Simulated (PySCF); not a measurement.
# C2H6B2ClN: core binding energies at several levels of theory, part 2 of 4

PySCF 2.14.0. Atoms count from 0. Earlier steps stand in the parts before.

### Step 5. Core-electron binding energies: PBE0, X2C

Job settings and geometry (Å):

```
{"job": {"kind": "xps", "xc": "PBE0"}, "charge": 0, "multiplicity": 1}
C      1.988433    -0.057273    -1.265790
C      0.693343    -0.015667    -0.980963
Cl    -0.313456     1.387074    -1.448837
B     -0.476505    -0.757876    -0.281798
B     -0.789826    -0.497834     1.360086
N     -1.336857     0.676994     1.863073
H      2.497785     0.745525    -1.803230
H      2.570858    -0.928750    -0.955202
H     -1.154648    -1.478148    -0.983360
H     -0.515340    -1.375812     2.157887
H     -1.576512     1.464749     1.273481
H     -1.516446     0.833516     2.846426
```

Method: delta-SCF UKS PBE0, pcX-2 on the ionised atom, pcseg-1 elsewhere, spin-free X2C.

The program printed:

```text
ground state, core basis on atom 0 (C), 149 functions
  cycle   1  E = -645.33721136  |g| = 3.70e-01
  cycle   2  E = -645.33279180  |g| = 4.15e-01
  cycle   3  E = -645.37094362  |g| = 9.45e-02
  cycle   4  E = -645.37332190  |g| = 2.46e-02
  cycle   5  E = -645.37346527  |g| = 1.05e-02
  cycle   6  E = -645.37348920  |g| = 1.96e-03
  cycle   7  E = -645.37349069  |g| = 4.41e-04
  E(ground) = -645.37378622 Eh
hole in C 1s of atom 0
  cycle   1  E = -634.14473226  |g| = 1.51e+00
  cycle   2  E = -633.47309763  |g| = 1.76e+00
  cycle   3  E = -634.65015592  |g| = 3.58e-01
  cycle   4  E = -634.69517979  |g| = 2.20e-01
  cycle   5  E = -634.72062978  |g| = 6.10e-02
  cycle   6  E = -634.72231866  |g| = 1.25e-02
  cycle   7  E = -634.72243029  |g| = 4.18e-03
  cycle   8  E = -634.72244677  |g| = 2.88e-03
  cycle   9  E = -634.72245554  |g| = 1.15e-03
  cycle  10  E = -634.72245832  |g| = 6.79e-04
  cycle  11  E = -634.72245874  |g| = 1.47e-04
  E(ion) = -634.72269924 Eh   <S^2> = 0.7722   hole on atom = 1.000   binding energy = 289.831 eV
ground state, core basis on atom 1 (C), 149 functions
  cycle   1  E = -645.37600998  |g| = 6.10e-02
  cycle   2  E = -645.37576796  |g| = 3.85e-02
  cycle   3  E = -645.37585214  |g| = 3.38e-02
  cycle   4  E = -645.37614279  |g| = 1.66e-03
  cycle   5  E = -645.37614290  |g| = 3.91e-04
  E(ground) = -645.37633531 Eh
hole in C 1s of atom 1
  cycle   1  E = -634.09670164  |g| = 1.52e+00
  cycle   2  E = -631.25145207  |g| = 2.46e+00
  cycle   3  E = -634.31548776  |g| = 8.12e-01
  cycle   4  E = -634.62978908  |g| = 3.01e-01
  cycle   5  E = -634.66648636  |g| = 1.20e-01
  cycle   6  E = -634.67395243  |g| = 2.68e-02
  cycle   7  E = -634.67438069  |g| = 1.04e-02
  cycle   8  E = -634.67448832  |g| = 5.11e-03
  cycle   9  E = -634.67454680  |g| = 3.23e-03
  cycle  10  E = -634.67458948  |g| = 2.34e-03
  cycle  11  E = -634.67460563  |g| = 9.05e-04
  cycle  12  E = -634.67460817  |g| = 2.44e-04
  E(ion) = -634.67476410 Eh   <S^2> = 0.8038   hole on atom = 1.000   binding energy = 291.205 eV
ground state, core basis on atom 2 (Cl), 160 functions
  cycle   1  E = -645.55937200  |g| = 3.25e-01
  cycle   2  E = -645.55945221  |g| = 3.80e-02
  cycle   3  E = -645.55936440  |g| = 3.39e-02
  cycle   4  E = -645.55957838  |g| = 9.86e-03
  cycle   5  E = -645.55960229  |g| = 2.07e-03
  cycle   6  E = -645.55960333  |g| = 4.15e-04
  E(ground) = -645.55971624 Eh
hole in Cl 1s of atom 2
  cycle   1  E = -540.45284392  |g| = 5.51e+00
  cycle   2  E = -540.94081556  |g| = 2.09e+00
  cycle   3  E = -541.38721117  |g| = 8.18e-01
  cycle   4  E = -541.64663139  |g| = 3.41e-01
  cycle   5  E = -541.70063431  |g| = 1.56e-01
  cycle   6  E = -541.71247098  |g| = 2.50e-02
  cycle   7  E = -541.71277775  |g| = 9.93e-03
  cycle   8  E = -541.71282785  |g| = 1.95e-03
  cycle   9  E = -541.71282861  |g| = 7.74e-04
  cycle  10  E = -541.71282959  |g| = 2.69e-04
  E(ion) = -541.71296312 Eh   <S^2> = 0.7514   hole on atom = 1.000   binding energy = 2825.814 eV
hole in Cl 2p of atom 2
  cycle   1  E = -637.50406677  |g| = 1.66e+00
  cycle   2  E = -637.51370610  |g| = 1.23e+00
  cycle   3  E = -637.92120947  |g| = 3.16e-01
  cycle   4  E = -637.96184942  |g| = 1.74e-01
  cycle   5  E = -637.97661434  |g| = 4.95e-02
  cycle   6  E = -637.97786397  |g| = 9.84e-03
  cycle   7  E = -637.97791578  |g| = 2.42e-03
  cycle   8  E = -637.97791910  |g| = 1.02e-03
  cycle   9  E = -637.97791997  |g| = 4.49e-04
  E(ion) = -637.97803610 Eh   <S^2> = 0.7537   hole on atom = 1.001   binding energy = 206.308 eV
  2p3/2 = 205.621 eV   2p1/2 = 207.272 eV
ground state, core basis on atom 3 (B), 149 functions
  cycle   1  E = -645.36540928  |g| = 4.60e-02
  cycle   2  E = -645.36540766  |g| = 1.49e-02
  cycle   3  E = -645.36541836  |g| = 1.30e-02
  cycle   4  E = -645.36547453  |g| = 1.87e-03
  cycle   5  E = -645.36547555  |g| = 2.39e-04
  E(ground) = -645.36567663 Eh
hole in B 1s of atom 3
  cycle   1  E = -637.76607667  |g| = 1.17e+00
  cycle   2  E = -636.25728627  |g| = 1.82e+00
  cycle   3  E = -638.02031750  |g| = 5.02e-01
  cycle   4  E = -638.17105267  |g| = 1.68e-01
  cycle   5  E = -638.18110298  |g| = 9.64e-02
  cycle   6  E = -638.18527028  |g| = 2.80e-02
  cycle   7  E = -638.18574436  |g| = 7.56e-03
  cycle   8  E = -638.18579746  |g| = 4.36e-03
  cycle   9  E = -638.18582641  |g| = 2.32e-03
  cycle  10  E = -638.18584475  |g| = 1.14e-03
  cycle  11  E = -638.18585217  |g| = 4.26e-04
  E(ion) = -638.18602998 Eh   <S^2> = 0.7839   hole on atom = 1.000   binding energy = 195.368 eV
ground state, core basis on atom 4 (B), 149 functions
  cycle   1  E = -645.36691645  |g| = 4.46e-02
  cycle   2  E = -645.36692730  |g| = 5.97e-03
  cycle   3  E = -645.36692410  |g| = 6.79e-03
  cycle   4  E = -645.36693618  |g| = 1.16e-03
  cycle   5  E = -645.36693644  |g| = 1.20e-04
  E(ground) = -645.36702701 Eh
hole in B 1s of atom 4
  cycle   1  E = -637.79171077  |g| = 1.17e+00
  cycle   2  E = -636.14043007  |g| = 1.72e+00
  cycle   3  E = -638.01261320  |g| = 5.48e-01
  cycle   4  E = -638.17897077  |g| = 2.31e-01
  cycle   5  E = -638.19854640  |g| = 1.39e-01
  cycle   6  E = -638.20753035  |g| = 3.36e-02
  cycle   7  E = -638.20816625  |g| = 8.98e-03
  cycle   8  E = -638.20823820  |g| = 5.50e-03
  cycle   9  E = -638.20827691  |g| = 3.28e-03
  cycle  10  E = -638.20831275  |g| = 2.19e-03
  cycle  11  E = -638.20832582  |g| = 1.05e-03
  cycle  12  E = -638.20832898  |g| = 2.72e-04
  E(ion) = -638.20842934 Eh   <S^2> = 0.7886   hole on atom = 1.000   binding energy = 194.795 eV
ground state, core basis on atom 5 (N), 149 functions
  cycle   1  E = -645.38315047  |g| = 7.25e-02
  cycle   2  E = -645.38310799  |g| = 2.06e-02
  cycle   3  E = -645.38305605  |g| = 2.61e-02
  cycle   4  E = -645.38319431  |g| = 7.33e-04
  cycle   5  E = -645.38319424  |g| = 1.41e-04
  E(ground) = -645.38348811 Eh
hole in N 1s of atom 5
  cycle   1  E = -629.81586905  |g| = 1.87e+00
  cycle   2  E = -629.52970818  |g| = 1.82e+00
  cycle   3  E = -630.48746654  |g| = 2.53e-01
  cycle   4  E = -630.50832495  |g| = 4.79e-02
  cycle   5  E = -630.50928476  |g| = 2.08e-02
  cycle   6  E = -630.50952126  |g| = 4.57e-03
  cycle   7  E = -630.50953343  |g| = 2.26e-03
  cycle   8  E = -630.50953609  |g| = 1.06e-03
  cycle   9  E = -630.50953687  |g| = 5.31e-04
  cycle  10  E = -630.50953770  |g| = 1.96e-04
  E(ion) = -630.50984366 Eh   <S^2> = 0.7603   hole on atom = 1.000   binding energy = 404.732 eV
```

Wall time 54 s (1 thread of Arm Neoverse V2, shared host); peak memory 0.59 GiB.

Binding energies by hole, beside the orbital energy of the ground state; the difference holds orbital relaxation and, for a density functional, its self-interaction error:

```tsv
hole	stands for	environment	ΔSCF (eV; 2p as the shell's mean)	−ε (eV)	⟨S²⟩
C1s on C0	C0	terminal =CH2 carbon	289.83	278.6	0.772
C1s on C1	C1	fully substituted alkene carbon	291.20	279.9	0.804
Cl1s on Cl2	Cl2	chlorine bonded to C	2825.81	2777.6	0.751
Cl2p on Cl2	Cl2	chlorine bonded to C	206.17	198.0	0.754
B1s on B3	B3	boron bonded to C, B, H	195.37	184.7	0.784
B1s on B4	B4	boron bonded to B, N, H	194.80	184.0	0.789
N1s on N5	N5	nitrogen bonded to B, 2 H	404.73	391.7	0.760
```

With the spin-orbit splitting: Cl2 2p3/2 205.62, 2p1/2 207.27 eV. The table gives each 2p level as the mean over the whole 2p shell (two parts 2p3/2, one part 2p1/2), which differs a little from the single hole in the log.

### Step 6. X-ray photoelectron lines: PBE, X2C

Same as in step 5 but for these lines:

```diff
@@ -1,2 +1,2 @@
-{"job": {"kind": "xps", "xc": "PBE0"}, "charge": 0, "multiplicity": 1}
+{"job": {"kind": "xps", "xc": "PBE"}, "charge": 0, "multiplicity": 1}
 C      1.988433    -0.057273    -1.265790
```

Method: delta-SCF UKS PBE, pcX-2 on the ionised atom, pcseg-1 elsewhere, spin-free X2C.

The program printed:

```text
ground state, core basis on atom 0 (C), 149 functions
  cycle   1  E = -645.24925540  |g| = 4.98e-01
  cycle   2  E = -645.17055874  |g| = 7.49e-01
  cycle   3  E = -645.30830059  |g| = 1.79e-01
  cycle   4  E = -645.31780718  |g| = 4.81e-02
  cycle   5  E = -645.31829180  |g| = 2.56e-02
  cycle   6  E = -645.31845889  |g| = 4.65e-03
  cycle   7  E = -645.31846528  |g| = 1.52e-03
  cycle   8  E = -645.31846695  |g| = 6.29e-04
  cycle   9  E = -645.31846852  |g| = 1.22e-04
  E(ground) = -645.31879411 Eh
hole in C 1s of atom 0
  cycle   1  E = -634.10630035  |g| = 1.52e+00
  cycle   2  E = -631.90182379  |g| = 2.45e+00
  cycle   3  E = -634.43233723  |g| = 6.36e-01
  cycle   4  E = -634.50730913  |g| = 5.96e-01
  cycle   5  E = -634.67379380  |g| = 1.43e-01
  cycle   6  E = -634.68263773  |g| = 6.17e-02
  cycle   7  E = -634.68491709  |g| = 2.36e-02
  cycle   8  E = -634.68524168  |g| = 6.83e-03
  cycle   9  E = -634.68526215  |g| = 2.70e-03
  cycle  10  E = -634.68526659  |g| = 6.15e-04
  cycle  11  E = -634.68526672  |g| = 2.12e-04
  E(ion) = -634.68552669 Eh   <S^2> = 0.7658   hole on atom = 1.000   binding energy = 289.346 eV
ground state, core basis on atom 1 (C), 149 functions
  cycle   1  E = -645.32024606  |g| = 7.57e-02
  cycle   2  E = -645.31924763  |g| = 6.73e-02
  cycle   3  E = -645.31921472  |g| = 6.78e-02
  cycle   4  E = -645.32041575  |g| = 8.35e-03
  cycle   5  E = -645.32043723  |g| = 1.35e-03
  cycle   6  E = -645.32043766  |g| = 2.99e-04
  E(ground) = -645.32062590 Eh
hole in C 1s of atom 1
  cycle   1  E = -634.05937498  |g| = 1.53e+00
  cycle   2  E = -628.53649509  |g| = 3.06e+00
  cycle   3  E = -631.51397423  |g| = 1.76e+00
  cycle   4  E = -634.41939178  |g| = 5.78e-01
  cycle   5  E = -634.46373936  |g| = 5.37e-01
  cycle   6  E = -634.61708061  |g| = 1.98e-01
  cycle   7  E = -634.63389948  |g| = 7.71e-02
  cycle   8  E = -634.63649560  |g| = 3.01e-02
  cycle   9  E = -634.63697612  |g| = 1.22e-02
  cycle  10  E = -634.63707083  |g| = 2.47e-03
  cycle  11  E = -634.63707801  |g| = 1.05e-03
  cycle  12  E = -634.63708011  |g| = 4.98e-04
  E(ion) = -634.63722559 Eh   <S^2> = 0.7780   hole on atom = 1.000   binding energy = 290.710 eV
ground state, core basis on atom 2 (Cl), 160 functions
  cycle   1  E = -645.50581266  |g| = 4.14e-01
  cycle   2  E = -645.50578871  |g| = 5.80e-02
  cycle   3  E = -645.50514061  |g| = 6.78e-02
  cycle   4  E = -645.50600594  |g| = 2.32e-02
  cycle   5  E = -645.50614415  |g| = 6.58e-03
  cycle   6  E = -645.50615485  |g| = 2.06e-03
  cycle   7  E = -645.50615566  |g| = 2.78e-04
  E(ground) = -645.50626473 Eh
hole in Cl 1s of atom 2
  cycle   1  E = -540.44291108  |g| = 5.56e+00
  cycle   2  E = -539.38536022  |g| = 2.74e+00
  cycle   3  E = -533.27064882  |g| = 2.93e+00
  cycle   4  E = -541.62358669  |g| = 3.87e-01
  cycle   5  E = -541.47438251  |g| = 6.72e-01
  cycle   6  E = -541.70445772  |g| = 1.23e-01
  cycle   7  E = -541.71184581  |g| = 4.91e-02
  cycle   8  E = -541.71315760  |g| = 1.61e-02
  cycle   9  E = -541.71327112  |g| = 7.13e-03
  cycle  10  E = -541.71329425  |g| = 2.59e-03
  cycle  11  E = -541.71329750  |g| = 8.65e-04
  cycle  12  E = -541.71329804  |g| = 1.21e-04
  E(ion) = -541.71344122 Eh   <S^2> = 0.7511   hole on atom = 1.000   binding energy = 2824.347 eV
hole in Cl 2p of atom 2
  cycle   1  E = -637.46130320  |g| = 1.67e+00
  cycle   2  E = -636.00928303  |g| = 1.90e+00
  cycle   3  E = -637.39843439  |g| = 9.14e-01
  cycle   4  E = -637.88625565  |g| = 2.93e-01
  cycle   5  E = -637.88734795  |g| = 3.01e-01
  cycle   6  E = -637.93750356  |g| = 5.99e-02
  cycle   7  E = -637.93933700  |g| = 2.40e-02
  cycle   8  E = -637.93961409  |g| = 8.07e-03
  cycle   9  E = -637.93964038  |g| = 3.09e-03
  cycle  10  E = -637.93964588  |g| = 6.02e-04
  cycle  11  E = -637.93964618  |g| = 1.05e-04
  E(ion) = -637.93976754 Eh   <S^2> = 0.7521   hole on atom = 1.001   binding energy = 205.895 eV
  2p3/2 = 205.171 eV   2p1/2 = 206.838 eV
ground state, core basis on atom 3 (B), 149 functions
  cycle   1  E = -645.31065888  |g| = 5.61e-02
  cycle   2  E = -645.31061310  |g| = 1.79e-02
  cycle   3  E = -645.31054959  |g| = 2.23e-02
  cycle   4  E = -645.31071008  |g| = 4.18e-03
  cycle   5  E = -645.31071486  |g| = 8.54e-04
  cycle   6  E = -645.31071519  |g| = 1.76e-04
  E(ground) = -645.31092810 Eh
hole in B 1s of atom 3
  cycle   1  E = -637.72386160  |g| = 1.17e+00
  cycle   2  E = -635.55074032  |g| = 2.18e+00
  cycle   3  E = -637.94724966  |g| = 5.62e-01
  cycle   4  E = -638.03551480  |g| = 4.50e-01
  cycle   5  E = -638.13863288  |g| = 1.55e-01
  cycle   6  E = -638.15061853  |g| = 4.02e-02
  cycle   7  E = -638.15145272  |g| = 1.36e-02
  cycle   8  E = -638.15157004  |g| = 7.21e-03
  cycle   9  E = -638.15159829  |g| = 3.61e-03
  cycle  10  E = -638.15160816  |g| = 1.24e-03
  cycle  11  E = -638.15160988  |g| = 1.04e-03
  cycle  12  E = -638.15161050  |g| = 4.35e-04
  E(ion) = -638.15179372 Eh   <S^2> = 0.7922   hole on atom = 1.000   binding energy = 194.810 eV
ground state, core basis on atom 4 (B), 149 functions
  cycle   1  E = -645.31235023  |g| = 5.55e-02
  cycle   2  E = -645.31233545  |g| = 1.19e-02
  cycle   3  E = -645.31223803  |g| = 2.29e-02
  cycle   4  E = -645.31236632  |g| = 3.28e-03
  cycle   5  E = -645.31237088  |g| = 1.10e-03
  cycle   6  E = -645.31236985  |g| = 3.00e-04
  E(ground) = -645.31244920 Eh
hole in B 1s of atom 4
  cycle   1  E = -637.74807857  |g| = 1.18e+00
  cycle   2  E = -635.45297662  |g| = 2.06e+00
  cycle   3  E = -637.92582267  |g| = 6.04e-01
  cycle   4  E = -638.09552315  |g| = 3.94e-01
  cycle   5  E = -638.14279816  |g| = 2.37e-01
  cycle   6  E = -638.16831504  |g| = 6.28e-02
  cycle   7  E = -638.17059660  |g| = 1.63e-02
  cycle   8  E = -638.17070998  |g| = 1.22e-02
  cycle   9  E = -638.17078908  |g| = 3.61e-03
  cycle  10  E = -638.17079515  |g| = 1.98e-03
  cycle  11  E = -638.17079901  |g| = 9.41e-04
  cycle  12  E = -638.17079998  |g| = 3.58e-04
  E(ion) = -638.17088843 Eh   <S^2> = 0.7779   hole on atom = 1.000   binding energy = 194.332 eV
ground state, core basis on atom 5 (N), 149 functions
  cycle   1  E = -645.32814183  |g| = 9.13e-02
  cycle   2  E = -645.32788287  |g| = 4.02e-02
  cycle   3  E = -645.32743592  |g| = 6.07e-02
  cycle   4  E = -645.32822379  |g| = 4.59e-03
  cycle   5  E = -645.32823245  |g| = 7.26e-04
  cycle   6  E = -645.32823187  |g| = 4.63e-04
  E(ground) = -645.32857085 Eh
hole in N 1s of atom 5
  cycle   1  E = -629.77027120  |g| = 1.88e+00
  cycle   2  E = -626.62047631  |g| = 2.80e+00
  cycle   3  E = -630.05082278  |g| = 7.91e-01
  cycle   4  E = -630.25911746  |g| = 5.64e-01
  cycle   5  E = -630.44212960  |g| = 2.00e-01
  cycle   6  E = -630.46141700  |g| = 7.75e-02
  cycle   7  E = -630.46435684  |g| = 4.66e-02
  cycle   8  E = -630.46559208  |g| = 1.60e-02
  cycle   9  E = -630.46570947  |g| = 5.17e-03
  cycle  10  E = -630.46572769  |g| = 1.04e-03
  cycle  11  E = -630.46572755  |g| = 1.85e-04
  E(ion) = -630.46608651 Eh   <S^2> = 0.7583   hole on atom = 1.000   binding energy = 404.429 eV
```

Wall time 29 s (1 thread of Arm Neoverse V2, shared host); peak memory 0.61 GiB.

Binding energies by hole, beside the orbital energy of the ground state; the difference holds orbital relaxation and, for a density functional, its self-interaction error:

```tsv
hole	stands for	environment	ΔSCF (eV; 2p as the shell's mean)	−ε (eV)	⟨S²⟩
C1s on C0	C0	terminal =CH2 carbon	289.35	269.2	0.766
C1s on C1	C1	fully substituted alkene carbon	290.71	270.5	0.778
Cl1s on Cl2	Cl2	chlorine bonded to C	2824.35	2749.0	0.751
Cl2p on Cl2	Cl2	chlorine bonded to C	205.73	190.7	0.752
B1s on B3	B3	boron bonded to C, B, H	194.81	177.1	0.792
B1s on B4	B4	boron bonded to B, N, H	194.33	176.5	0.778
N1s on N5	N5	nitrogen bonded to B, 2 H	404.43	380.9	0.758
```

With the spin-orbit splitting: Cl2 2p3/2 205.17, 2p1/2 206.84 eV. The table gives each 2p level as the mean over the whole 2p shell (two parts 2p3/2, one part 2p1/2), which differs a little from the single hole in the log.

[end of part 2 of 4]
